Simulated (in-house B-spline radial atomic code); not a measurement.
# Ra⁵⁺: ionisation energy by several methods

The task here is to estimate one member of a computed series from the others.

The numbers are computed with in-house B-spline radial atomic code version 1 (non-relativistic, several functionals, spin-polarised, exact exchange averaged over the configuration; spherical all-electron atom at the radial basis limit), except any that are marked as measured or tabulated.

## The system

| Quantity | Value |
| --- | --- |
| element | radium (Z = 88) |
| charge | +5 |
| electrons | 83 |
| configuration | [Xe] 4f14 5d10 6s2 6p3 |
| nucleus | point |

The outer shells:

[Xe] 4f14 5d10 6s2 6p3
```
[Xe] core
4f [↑↓][↑↓][↑↓][↑↓][↑↓][↑↓][↑↓]
5d [↑↓][↑↓][↑↓][↑↓][↑↓]
6s [↑↓]
6p [↑ ][↑ ][↑ ]
```

Where spins are not typed, each open shell is filled with up spins first.

The first run:

The run's settings:

```ini
Z = 88
electrons = 83.0
configuration = [Xe] 4f14 5d10 6s2 6p3
hamiltonian = nr
method = wb97x
spin_polarised = True
exact_exchange = averaged over the configuration
```

Launch:

```console
$ python run_scf.py task.json out
```

task.json lists these runs, among others, and the program works through them in turn.

Among the steps run: ωB97X, a range-separated hybrid; BHandHLYP, a global hybrid; PBE0, a global hybrid; TPSSh, a global hybrid; B97-1, a global hybrid.

One of the session's tables, all rows but one given; the rest of the session is left out.

| method | ΔSCF (eV) |
| --- | --- |
| BHandHLYP | 66.699 |
| PBE0 | 66.869 |
| TPSSh | 66.837 |
| B97-1 | 66.707 |
| ωB97X | ? |

Q: Estimate the row for ωB97X from the others.

As computed: ΔSCF (eV): 66.495. In the column «ΔSCF (eV)» it is the lowest.

Caveats from the session: These runs leave out relativity, which matters at this nuclear charge.

Timing: 5 timed runs behind this took 0.83 to 4.2 s of wall time each (median 1 s), on one thread (processor not recorded).
